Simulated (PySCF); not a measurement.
# C2H9BNP: core binding energies at several levels of theory, part 2 of 4

PySCF 2.14.0. Atoms count from 0.

## (5) Core-electron binding energies: PBE0, X2C

Job settings and geometry (Å):

```
{"job": {"kind": "xps", "xc": "PBE0"}, "charge": 0, "multiplicity": 1}
C     -1.312141    -1.979331     0.948539
C     -0.711827    -0.788066     1.087329
B     -1.143150     0.464495     0.267570
N     -0.474769     1.682456     0.396634
P      2.267360     0.867584    -1.277520
H     -1.011695    -2.864836     1.519785
H     -2.142211    -2.112805     0.245533
H      0.114948    -0.719233     1.809559
H     -2.069361     0.397936    -0.513478
H     -0.720207     2.508563    -0.131970
H      0.318149     1.822317     1.010976
H      1.286047     0.882346    -2.313043
H      1.825203    -0.387035    -0.761303
H      3.265127     0.273819    -2.112576
```

With the program's defaults for keys left out, this is: delta-SCF UKS PBE0, pcX-2 on the ionised atom, pcseg-1 elsewhere, spin-free X2C.

What it wrote:

```text
ground state, core basis on atom 0 (C), 150 functions
  cycle   1  E = -502.99083402  |g| = 3.74e-01
  cycle   2  E = -502.98706686  |g| = 4.08e-01
  cycle   3  E = -503.02869652  |g| = 7.12e-02
  cycle   4  E = -503.02983489  |g| = 2.81e-02
  cycle   5  E = -503.03002676  |g| = 6.50e-03
  cycle   6  E = -503.03003607  |g| = 2.04e-03
  cycle   7  E = -503.03003847  |g| = 5.69e-04
  cycle   8  E = -503.03003843  |g| = 7.17e-05
  E(ground) = -503.02983816 Eh
hole in C 1s of atom 0
  cycle   1  E = -491.80558260  |g| = 1.51e+00
  cycle   2  E = -490.19508594  |g| = 1.93e+00
  cycle   3  E = -492.17474855  |g| = 5.47e-01
  cycle   4  E = -492.34349502  |g| = 2.66e-01
  cycle   5  E = -492.37131007  |g| = 1.28e-01
  cycle   6  E = -492.37835412  |g| = 4.17e-02
  cycle   7  E = -492.37916302  |g| = 1.16e-02
  cycle   8  E = -492.37925441  |g| = 4.36e-03
  cycle   9  E = -492.37928801  |g| = 2.24e-03
  cycle  10  E = -492.37930772  |g| = 1.09e-03
  cycle  11  E = -492.37931200  |g| = 4.34e-04
  E(ion) = -492.37911402 Eh   <S^2> = 0.7865   hole on atom = 1.000   binding energy = 289.821 eV
ground state, core basis on atom 1 (C), 150 functions
  cycle   1  E = -503.02980189  |g| = 5.87e-02
  cycle   2  E = -503.02969459  |g| = 2.52e-02
  cycle   3  E = -503.02961763  |g| = 3.04e-02
  cycle   4  E = -503.02986272  |g| = 1.06e-03
  cycle   5  E = -503.02986083  |g| = 1.83e-04
  E(ground) = -503.02974261 Eh
hole in C 1s of atom 1
  cycle   1  E = -491.82703570  |g| = 1.51e+00
  cycle   2  E = -489.93551937  |g| = 1.97e+00
  cycle   3  E = -492.13043155  |g| = 6.18e-01
  cycle   4  E = -492.34991055  |g| = 2.96e-01
  cycle   5  E = -492.38429866  |g| = 1.21e-01
  cycle   6  E = -492.39161493  |g| = 3.05e-02
  cycle   7  E = -492.39207171  |g| = 1.26e-02
  cycle   8  E = -492.39217775  |g| = 4.41e-03
  cycle   9  E = -492.39221871  |g| = 2.60e-03
  cycle  10  E = -492.39225536  |g| = 1.10e-03
  cycle  11  E = -492.39226107  |g| = 2.84e-04
  E(ion) = -492.39206609 Eh   <S^2> = 0.7876   hole on atom = 1.000   binding energy = 289.466 eV
ground state, core basis on atom 2 (B), 150 functions
  cycle   1  E = -503.02417892  |g| = 4.61e-02
  cycle   2  E = -503.02417960  |g| = 1.44e-02
  cycle   3  E = -503.02418178  |g| = 1.39e-02
  cycle   4  E = -503.02422857  |g| = 3.16e-03
  cycle   5  E = -503.02423310  |g| = 2.12e-04
  E(ground) = -503.02400972 Eh
hole in B 1s of atom 2
  cycle   1  E = -495.44774086  |g| = 1.18e+00
  cycle   2  E = -493.80700737  |g| = 1.68e+00
  cycle   3  E = -495.70113501  |g| = 4.82e-01
  cycle   4  E = -495.84639639  |g| = 1.69e-01
  cycle   5  E = -495.85115327  |g| = 1.49e-01
  cycle   6  E = -495.86173014  |g| = 2.87e-02
  cycle   7  E = -495.86224551  |g| = 1.05e-02
  cycle   8  E = -495.86232158  |g| = 4.53e-03
  cycle   9  E = -495.86235118  |g| = 2.69e-03
  cycle  10  E = -495.86237230  |g| = 1.70e-03
  cycle  11  E = -495.86238122  |g| = 5.67e-04
  cycle  12  E = -495.86238302  |g| = 2.55e-04
  E(ion) = -495.86217254 Eh   <S^2> = 0.7823   hole on atom = 1.000   binding energy = 194.884 eV
ground state, core basis on atom 3 (N), 150 functions
  cycle   1  E = -503.03993942  |g| = 7.25e-02
  cycle   2  E = -503.03989222  |g| = 2.10e-02
  cycle   3  E = -503.03982644  |g| = 2.73e-02
  cycle   4  E = -503.03998746  |g| = 1.69e-03
  cycle   5  E = -503.03998771  |g| = 3.72e-04
  E(ground) = -503.03986385 Eh
hole in N 1s of atom 3
  cycle   1  E = -487.47761102  |g| = 1.87e+00
  cycle   2  E = -487.13582450  |g| = 1.85e+00
  cycle   3  E = -488.13565008  |g| = 3.06e-01
  cycle   4  E = -488.15504234  |g| = 1.87e-01
  cycle   5  E = -488.17534470  |g| = 3.56e-02
  cycle   6  E = -488.17591808  |g| = 1.32e-02
  cycle   7  E = -488.17601057  |g| = 1.83e-03
  cycle   8  E = -488.17601379  |g| = 7.51e-04
  cycle   9  E = -488.17601428  |g| = 3.02e-04
  E(ion) = -488.17593820 Eh   <S^2> = 0.7601   hole on atom = 1.000   binding energy = 404.468 eV
ground state, core basis on atom 4 (P), 161 functions
  cycle   1  E = -503.12363519  |g| = 2.43e-01
  cycle   2  E = -503.12366183  |g| = 3.26e-02
  cycle   3  E = -503.12355329  |g| = 3.48e-02
  cycle   4  E = -503.12379754  |g| = 7.30e-03
  cycle   5  E = -503.12380762  |g| = 8.67e-04
  cycle   6  E = -503.12380771  |g| = 2.68e-04
  E(ground) = -503.12384569 Eh
hole in P 1s of atom 4
  cycle   1  E = -423.06447556  |g| = 4.75e+00
  cycle   2  E = -422.36037376  |g| = 2.23e+00
  cycle   3  E = -420.58155193  |g| = 1.75e+00
  cycle   4  E = -424.08388516  |g| = 3.79e-01
  cycle   5  E = -424.15830547  |g| = 2.37e-01
  cycle   6  E = -424.18473733  |g| = 9.19e-02
  cycle   7  E = -424.18899828  |g| = 2.92e-02
  cycle   8  E = -424.18945398  |g| = 8.21e-03
  cycle   9  E = -424.18948781  |g| = 3.31e-03
  cycle  10  E = -424.18949338  |g| = 9.38e-04
  cycle  11  E = -424.18949426  |g| = 2.98e-04
  E(ion) = -424.18954520 Eh   <S^2> = 0.7518   hole on atom = 1.000   binding energy = 2147.912 eV
hole in P 2p of atom 4
  cycle   1  E = -497.73964062  |g| = 1.36e+00
  cycle   2  E = -497.32629790  |g| = 1.25e+00
  cycle   3  E = -498.01241364  |g| = 3.77e-01
  cycle   4  E = -498.10056070  |g| = 8.06e-02
  cycle   5  E = -498.10311403  |g| = 4.90e-02
  cycle   6  E = -498.10417680  |g| = 2.24e-02
  cycle   7  E = -498.10444191  |g| = 4.19e-03
  cycle   8  E = -498.10445178  |g| = 9.54e-04
  cycle   9  E = -498.10445213  |g| = 3.26e-04
  E(ion) = -498.10450264 Eh   <S^2> = 0.7526   hole on atom = 1.002   binding energy = 136.583 eV
  2p3/2 = 136.357 eV   2p1/2 = 137.240 eV
```

Run time: 46 s. Hardware: 1 thread of Arm Neoverse V1, shared host; peak memory 0.68 GiB.

Binding energies by hole, beside the orbital energy of the ground state; the difference holds orbital relaxation and, for a density functional, its self-interaction error:

| hole | stands for | ΔSCF (eV; 2p as the shell's mean) | −ε (eV) | ⟨S²⟩ |
| --- | --- | --- | --- | --- |
| C1s on C0 | C0 | 289.82 | 278.5 | 0.786 |
| C1s on C1 | C1 | 289.47 | 277.9 | 0.788 |
| B1s on B2 | B2 | 194.88 | 184.1 | 0.782 |
| N1s on N3 | N3 | 404.47 | 391.6 | 0.760 |
| P1s on P4 | P4 | 2147.91 | 2106.4 | 0.752 |
| P2p on P4 | P4 | 136.65 | 128.9 | 0.753 |

With the spin-orbit splitting: P4 2p3/2 136.36, 2p1/2 137.24 eV. The table gives each 2p level as the mean over the whole 2p shell (two parts 2p3/2, one part 2p1/2), which differs a little from the single hole in the log.

## (6) X-ray photoelectron lines: PBE, X2C

Settings changed since step 5:

```diff
@@ -1,2 +1,2 @@
-{"job": {"kind": "xps", "xc": "PBE0"}, "charge": 0, "multiplicity": 1}
+{"job": {"kind": "xps", "xc": "PBE"}, "charge": 0, "multiplicity": 1}
 C     -1.312141    -1.979331     0.948539
```

Level: delta-SCF UKS PBE, pcX-2 on the ionised atom, pcseg-1 elsewhere, spin-free X2C.

What it wrote:

```text
ground state, core basis on atom 0 (C), 150 functions
  cycle   1  E = -502.90419495  |g| = 5.13e-01
  cycle   2  E = -502.81359275  |g| = 7.81e-01
  cycle   3  E = -502.97316166  |g| = 1.52e-01
  cycle   4  E = -502.97924116  |g| = 4.98e-02
  cycle   5  E = -502.97982769  |g| = 1.78e-02
  cycle   6  E = -502.97990778  |g| = 6.58e-03
  cycle   7  E = -502.97992001  |g| = 1.52e-03
  cycle   8  E = -502.97991685  |g| = 2.49e-04
  E(ground) = -502.97966333 Eh
hole in C 1s of atom 0
  cycle   1  E = -491.77055075  |g| = 1.52e+00
  cycle   2  E = -489.57048962  |g| = 2.25e+00
  cycle   3  E = -492.07232400  |g| = 6.30e-01
  cycle   4  E = -492.21470869  |g| = 5.07e-01
  cycle   5  E = -492.32169506  |g| = 2.16e-01
  cycle   6  E = -492.33830740  |g| = 1.19e-01
  cycle   7  E = -492.34520733  |g| = 2.86e-02
  cycle   8  E = -492.34572647  |g| = 6.20e-03
  cycle   9  E = -492.34575263  |g| = 1.61e-03
  cycle  10  E = -492.34575395  |g| = 1.09e-03
  cycle  11  E = -492.34575568  |g| = 5.52e-04
  cycle  12  E = -492.34575617  |g| = 1.38e-04
  E(ion) = -492.34550889 Eh   <S^2> = 0.7764   hole on atom = 1.000   binding energy = 289.370 eV
ground state, core basis on atom 1 (C), 150 functions
  cycle   1  E = -502.97945671  |g| = 7.33e-02
  cycle   2  E = -502.97892770  |g| = 4.78e-02
  cycle   3  E = -502.97819558  |g| = 6.94e-02
  cycle   4  E = -502.97953986  |g| = 6.68e-03
  cycle   5  E = -502.97955317  |g| = 1.13e-03
  cycle   6  E = -502.97955288  |g| = 2.57e-04
  E(ground) = -502.97940516 Eh
hole in C 1s of atom 1
  cycle   1  E = -491.78946892  |g| = 1.52e+00
  cycle   2  E = -489.27334798  |g| = 2.32e+00
  cycle   3  E = -491.99780063  |g| = 7.16e-01
  cycle   4  E = -492.17189426  |g| = 5.99e-01
  cycle   5  E = -492.32913061  |g| = 2.18e-01
  cycle   6  E = -492.35167823  |g| = 8.82e-02
  cycle   7  E = -492.35437379  |g| = 4.15e-02
  cycle   8  E = -492.35562856  |g| = 7.11e-03
  cycle   9  E = -492.35566587  |g| = 2.22e-03
  cycle  10  E = -492.35567398  |g| = 1.25e-03
  cycle  11  E = -492.35567502  |g| = 4.83e-04
  E(ion) = -492.35543186 Eh   <S^2> = 0.7731   hole on atom = 1.000   binding energy = 289.093 eV
ground state, core basis on atom 2 (B), 150 functions
  cycle   1  E = -502.97443528  |g| = 5.63e-02
  cycle   2  E = -502.97437969  |g| = 1.99e-02
  cycle   3  E = -502.97419383  |g| = 3.25e-02
  cycle   4  E = -502.97446169  |g| = 8.30e-03
  cycle   5  E = -502.97448281  |g| = 6.88e-04
  cycle   6  E = -502.97448339  |g| = 2.59e-04
  E(ground) = -502.97420221 Eh
hole in B 1s of atom 2
  cycle   1  E = -495.41014042  |g| = 1.18e+00
  cycle   2  E = -493.23549452  |g| = 1.99e+00
  cycle   3  E = -495.62719206  |g| = 5.47e-01
  cycle   4  E = -495.74777544  |g| = 3.83e-01
  cycle   5  E = -495.78098992  |g| = 2.91e-01
  cycle   6  E = -495.82888989  |g| = 5.76e-02
  cycle   7  E = -495.83080114  |g| = 2.73e-02
  cycle   8  E = -495.83113859  |g| = 1.02e-02
  cycle   9  E = -495.83120819  |g| = 3.45e-03
  cycle  10  E = -495.83121700  |g| = 1.11e-03
  cycle  11  E = -495.83121867  |g| = 5.81e-04
  cycle  12  E = -495.83121917  |g| = 1.55e-04
  E(ion) = -495.83094278 Eh   <S^2> = 0.7828   hole on atom = 1.000   binding energy = 194.378 eV
ground state, core basis on atom 3 (N), 150 functions
  cycle   1  E = -502.98959186  |g| = 9.13e-02
  cycle   2  E = -502.98925519  |g| = 4.28e-02
  cycle   3  E = -502.98848860  |g| = 7.00e-02
  cycle   4  E = -502.98966460  |g| = 1.01e-02
  cycle   5  E = -502.98969062  |g| = 2.13e-03
  cycle   6  E = -502.98969039  |g| = 2.27e-04
  E(ground) = -502.98952935 Eh
hole in N 1s of atom 3
  cycle   1  E = -487.43642719  |g| = 1.88e+00
  cycle   2  E = -485.32057756  |g| = 2.60e+00
  cycle   3  E = -487.92693838  |g| = 5.80e-01
  cycle   4  E = -487.93243503  |g| = 5.44e-01
  cycle   5  E = -488.11421031  |g| = 1.97e-01
  cycle   6  E = -488.13499794  |g| = 5.29e-02
  cycle   7  E = -488.13643393  |g| = 2.26e-02
  cycle   8  E = -488.13667534  |g| = 6.67e-03
  cycle   9  E = -488.13670529  |g| = 1.08e-03
  cycle  10  E = -488.13670575  |g| = 3.05e-04
  E(ion) = -488.13660339 Eh   <S^2> = 0.7582   hole on atom = 1.000   binding energy = 404.169 eV
ground state, core basis on atom 4 (P), 161 functions
  cycle   1  E = -503.07397173  |g| = 3.10e-01
  cycle   2  E = -503.07391102  |g| = 4.90e-02
  cycle   3  E = -503.07314527  |g| = 6.92e-02
  cycle   4  E = -503.07413829  |g| = 2.08e-02
  cycle   5  E = -503.07422806  |g| = 4.30e-03
  cycle   6  E = -503.07423293  |g| = 1.35e-03
  cycle   7  E = -503.07423401  |g| = 2.11e-04
  E(ground) = -503.07429116 Eh
hole in P 1s of atom 4
  cycle   1  E = -423.05224520  |g| = 4.79e+00
  cycle   2  E = -418.67813878  |g| = 3.02e+00
  cycle   3  E = -401.05756089  |g| = 3.11e+00
  cycle   4  E = -424.11383241  |g| = 3.42e-01
  cycle   5  E = -423.87336099  |g| = 6.74e-01
  cycle   6  E = -424.15649098  |g| = 2.35e-01
  cycle   7  E = -424.18072349  |g| = 1.02e-01
  cycle   8  E = -424.18599899  |g| = 2.36e-02
  cycle   9  E = -424.18621679  |g| = 1.51e-02
  cycle  10  E = -424.18635212  |g| = 3.57e-03
  cycle  11  E = -424.18635870  |g| = 1.29e-03
  cycle  12  E = -424.18636033  |g| = 3.36e-04
  E(ion) = -424.18643466 Eh   <S^2> = 0.7514   hole on atom = 1.000   binding energy = 2146.648 eV
hole in P 2p of atom 4
  cycle   1  E = -497.70081128  |g| = 1.37e+00
  cycle   2  E = -493.24708567  |g| = 2.16e+00
  cycle   3  E = -494.78114508  |g| = 1.59e+00
  cycle   4  E = -498.02699775  |g| = 2.51e-01
  cycle   5  E = -497.98764793  |g| = 3.75e-01
  cycle   6  E = -498.06438123  |g| = 8.69e-02
  cycle   7  E = -498.06778151  |g| = 3.64e-02
  cycle   8  E = -498.06852588  |g| = 2.12e-02
  cycle   9  E = -498.06872436  |g| = 7.18e-03
  cycle  10  E = -498.06875083  |g| = 2.07e-03
  cycle  11  E = -498.06875302  |g| = 4.22e-04
  E(ion) = -498.06882659 Eh   <S^2> = 0.7515   hole on atom = 1.002   binding energy = 136.206 eV
  2p3/2 = 135.989 eV   2p1/2 = 136.882 eV
```

It took 26 s on 1 thread of Arm Neoverse V1, shared host; peak memory 0.6 GiB.

The holes in one table. −ε is the ground-state orbital energy:

| hole | stands for | ΔSCF (eV; 2p as the shell's mean) | −ε (eV) | ⟨S²⟩ |
| --- | --- | --- | --- | --- |
| C1s on C0 | C0 | 289.37 | 269.1 | 0.776 |
| C1s on C1 | C1 | 289.09 | 268.6 | 0.773 |
| B1s on B2 | B2 | 194.38 | 176.5 | 0.783 |
| N1s on N3 | N3 | 404.17 | 380.8 | 0.758 |
| P1s on P4 | P4 | 2146.65 | 2081.4 | 0.751 |
| P2p on P4 | P4 | 136.29 | 122.8 | 0.752 |

With the spin-orbit splitting: P4 2p3/2 135.99, 2p1/2 136.88 eV. The table gives each 2p level as the mean over the whole 2p shell (two parts 2p3/2, one part 2p1/2), which differs a little from the single hole in the log.

## (7) Core holes by ΔSCF: HF, X2C

Settings changed since step 6:

```diff
@@ -1,2 +1,2 @@
-{"job": {"kind": "xps", "xc": "PBE"}, "charge": 0, "multiplicity": 1}
+{"job": {"kind": "xps", "xc": "HF"}, "charge": 0, "multiplicity": 1}
 C     -1.312141    -1.979331     0.948539
```

Method: delta-SCF UKS HF, pcX-2 on the ionised atom, pcseg-1 elsewhere, spin-free X2C.

What it wrote:

```text
ground state, core basis on atom 0 (C), 150 functions
  cycle   1  E = -501.55918029  |g| = 3.72e-01
  cycle   2  E = -501.61462619  |g| = 1.04e-01
  cycle   3  E = -501.61905589  |g| = 4.40e-02
  cycle   4  E = -501.61962951  |g| = 8.64e-03
  cycle   5  E = -501.61966052  |g| = 1.71e-03
  cycle   6  E = -501.61966278  |g| = 5.57e-04
  cycle   7  E = -501.61966297  |g| = 1.63e-04
  E(ground) = -501.61966297 Eh
hole in C 1s of atom 0
  cycle   1  E = -490.37733572  |g| = 1.49e+00
  cycle   2  E = -490.69087697  |g| = 8.78e-01
  cycle   3  E = -490.94587299  |g| = 1.24e-01
  cycle   4  E = -490.95429009  |g| = 3.80e-02
  cycle   5  E = -490.95569700  |g| = 2.28e-02
  cycle   6  E = -490.95728996  |g| = 1.54e-02
  cycle   7  E = -490.95843859  |g| = 1.21e-02
  cycle   8  E = -490.95939868  |g| = 8.81e-03
  cycle   9  E = -490.96005871  |g| = 4.01e-03
  cycle  10  E = -490.96016574  |g| = 1.26e-03
  cycle  11  E = -490.96017075  |g| = 6.68e-04
  cycle  12  E = -490.96017233  |g| = 4.33e-04
  E(ion) = -490.96017233 Eh   <S^2> = 0.9671   hole on atom = 1.000   binding energy = 290.060 eV
ground state, core basis on atom 1 (C), 150 functions
  cycle   1  E = -501.62009820  |g| = 2.47e-02
  cycle   2  E = -501.62014772  |g| = 4.34e-03
  cycle   3  E = -501.62015197  |g| = 2.68e-03
  cycle   4  E = -501.62015366  |g| = 3.77e-04
  E(ground) = -501.62015366 Eh
hole in C 1s of atom 1
  cycle   1  E = -490.40875611  |g| = 1.49e+00
  cycle   2  E = -490.72443780  |g| = 8.58e-01
  cycle   3  E = -490.96860188  |g| = 1.28e-01
  cycle   4  E = -490.97643791  |g| = 3.44e-02
  cycle   5  E = -490.97754007  |g| = 2.06e-02
  cycle   6  E = -490.97881316  |g| = 1.47e-02
  cycle   7  E = -490.97985163  |g| = 1.15e-02
  cycle   8  E = -490.98066929  |g| = 8.96e-03
  cycle   9  E = -490.98138286  |g| = 3.86e-03
  cycle  10  E = -490.98149588  |g| = 1.21e-03
  cycle  11  E = -490.98150033  |g| = 5.46e-04
  cycle  12  E = -490.98150121  |g| = 3.13e-04
  E(ion) = -490.98150121 Eh   <S^2> = 0.9488   hole on atom = 1.000   binding energy = 289.492 eV
ground state, core basis on atom 2 (B), 150 functions
  cycle   1  E = -501.61319215  |g| = 2.46e-02
  cycle   2  E = -501.61328153  |g| = 4.53e-03
  cycle   3  E = -501.61328757  |g| = 1.85e-03
  cycle   4  E = -501.61328855  |g| = 3.84e-04
  E(ground) = -501.61328855 Eh
hole in B 1s of atom 2
  cycle   1  E = -494.02754703  |g| = 1.16e+00
  cycle   2  E = -494.30178716  |g| = 5.28e-01
  cycle   3  E = -494.41945630  |g| = 1.32e-01
  cycle   4  E = -494.42781459  |g| = 3.04e-02
  cycle   5  E = -494.42854028  |g| = 1.46e-02
  cycle   6  E = -494.42902247  |g| = 1.07e-02
  cycle   7  E = -494.42939793  |g| = 8.30e-03
  cycle   8  E = -494.42977392  |g| = 7.21e-03
  cycle   9  E = -494.43018132  |g| = 6.34e-03
  cycle  10  E = -494.43060900  |g| = 5.90e-03
  cycle  11  E = -494.43098809  |g| = 5.47e-03
  cycle  12  E = -494.43122327  |g| = 5.29e-03
  cycle  13  E = -494.43139640  |g| = 5.26e-03
  cycle  14  E = -494.43189901  |g| = 4.94e-03
  cycle  15  E = -494.43280871  |g| = 6.54e-03
  cycle  16  E = -494.43259163  |g| = 3.77e-03
  cycle  17  E = -494.43288477  |g| = 2.89e-03
  cycle  18  E = -494.43291332  |g| = 7.64e-04
  cycle  19  E = -494.43289688  |g| = 1.51e-03
  cycle  20  E = -494.43290851  |g| = 9.54e-04
  cycle  21  E = -494.43291927  |g| = 1.07e-04
  E(ion) = -494.43291927 Eh   <S^2> = 1.1601   hole on atom = 1.000   binding energy = 195.388 eV
ground state, core basis on atom 3 (N), 150 functions
  cycle   1  E = -501.63007340  |g| = 2.73e-02
  cycle   2  E = -501.63012012  |g| = 3.72e-03
  cycle   3  E = -501.63012264  |g| = 2.14e-03
  cycle   4  E = -501.63012352  |g| = 2.60e-04
  E(ground) = -501.63012352 Eh
hole in N 1s of atom 3
  cycle   1  E = -486.06926850  |g| = 1.84e+00
  cycle   2  E = -486.51006181  |g| = 9.78e-01
  cycle   3  E = -486.75913053  |g| = 1.00e-01
  cycle   4  E = -486.76296927  |g| = 2.22e-02
  cycle   5  E = -486.76351175  |g| = 1.21e-02
  cycle   6  E = -486.76372034  |g| = 5.19e-03
  cycle   7  E = -486.76376017  |g| = 1.90e-03
  cycle   8  E = -486.76376550  |g| = 7.90e-04
  cycle   9  E = -486.76376675  |g| = 4.58e-04
  E(ion) = -486.76376675 Eh   <S^2> = 0.7745   hole on atom = 1.000   binding energy = 404.534 eV
ground state, core basis on atom 4 (P), 161 functions
  cycle   1  E = -501.71466956  |g| = 8.53e-02
  cycle   2  E = -501.71485502  |g| = 9.65e-03
  cycle   3  E = -501.71486856  |g| = 4.35e-03
  cycle   4  E = -501.71487254  |g| = 8.71e-04
  cycle   5  E = -501.71487288  |g| = 2.56e-04
  E(ground) = -501.71487288 Eh
hole in P 1s of atom 4
  cycle   1  E = -421.55350081  |g| = 4.68e+00
  cycle   2  E = -422.54471760  |g| = 1.05e+00
  cycle   3  E = -422.65045631  |g| = 8.93e-02
  cycle   4  E = -422.65224987  |g| = 1.33e-02
  cycle   5  E = -422.65234487  |g| = 4.44e-03
  cycle   6  E = -422.65237561  |g| = 2.97e-03
  cycle   7  E = -422.65239171  |g| = 1.78e-03
  cycle   8  E = -422.65240332  |g| = 6.62e-04
  cycle   9  E = -422.65240483  |g| = 2.70e-04
  E(ion) = -422.65240483 Eh   <S^2> = 0.7553   hole on atom = 1.000   binding energy = 2151.399 eV
hole in P 2p of atom 4
  cycle   1  E = -496.33934149  |g| = 1.34e+00
  cycle   2  E = -496.66279482  |g| = 4.46e-01
  cycle   3  E = -496.69592952  |g| = 2.42e-02
  cycle   4  E = -496.69631165  |g| = 9.29e-03
  cycle   5  E = -496.69640154  |g| = 4.76e-03
  cycle   6  E = -496.69644305  |g| = 2.91e-03
  cycle   7  E = -496.69646119  |g| = 1.47e-03
  cycle   8  E = -496.69646803  |g| = 6.76e-04
  cycle   9  E = -496.69646954  |g| = 2.42e-04
  E(ion) = -496.69646954 Eh   <S^2> = 0.7600   hole on atom = 1.002   binding energy = 136.558 eV
  2p3/2 = 136.288 eV   2p1/2 = 137.141 eV
```

It took 27 s on 1 thread of Arm Neoverse V1, shared host; peak memory 0.71 GiB.

The holes in one table. −ε is the ground-state orbital energy:

| hole | stands for | ΔSCF (eV; 2p as the shell's mean) | −ε (eV) | ⟨S²⟩ |
| --- | --- | --- | --- | --- |
| C1s on C0 | C0 | 290.06 (doubtful) | 305.9 | 0.967 |
| C1s on C1 | C1 | 289.49 (doubtful) | 305.1 | 0.949 |
| B1s on B2 | B2 | 195.39 (doubtful) | 206.4 | 1.160 |
| N1s on N3 | N3 | 404.53 | 423.4 | 0.774 |
| P1s on P4 | P4 | 2151.40 | 2181.3 | 0.755 |
| P2p on P4 | P4 | 136.57 | 146.3 | 0.760 |

Doubtful: the ion did not converge, its hole moved, or its ⟨S²⟩ is well above 0.75.

With the spin-orbit splitting: P4 2p3/2 136.29, 2p1/2 137.14 eV. The table gives each 2p level as the mean over the whole 2p shell (two parts 2p3/2, one part 2p1/2), which differs a little from the single hole in the log.

(Continued in part 3 of 4.)
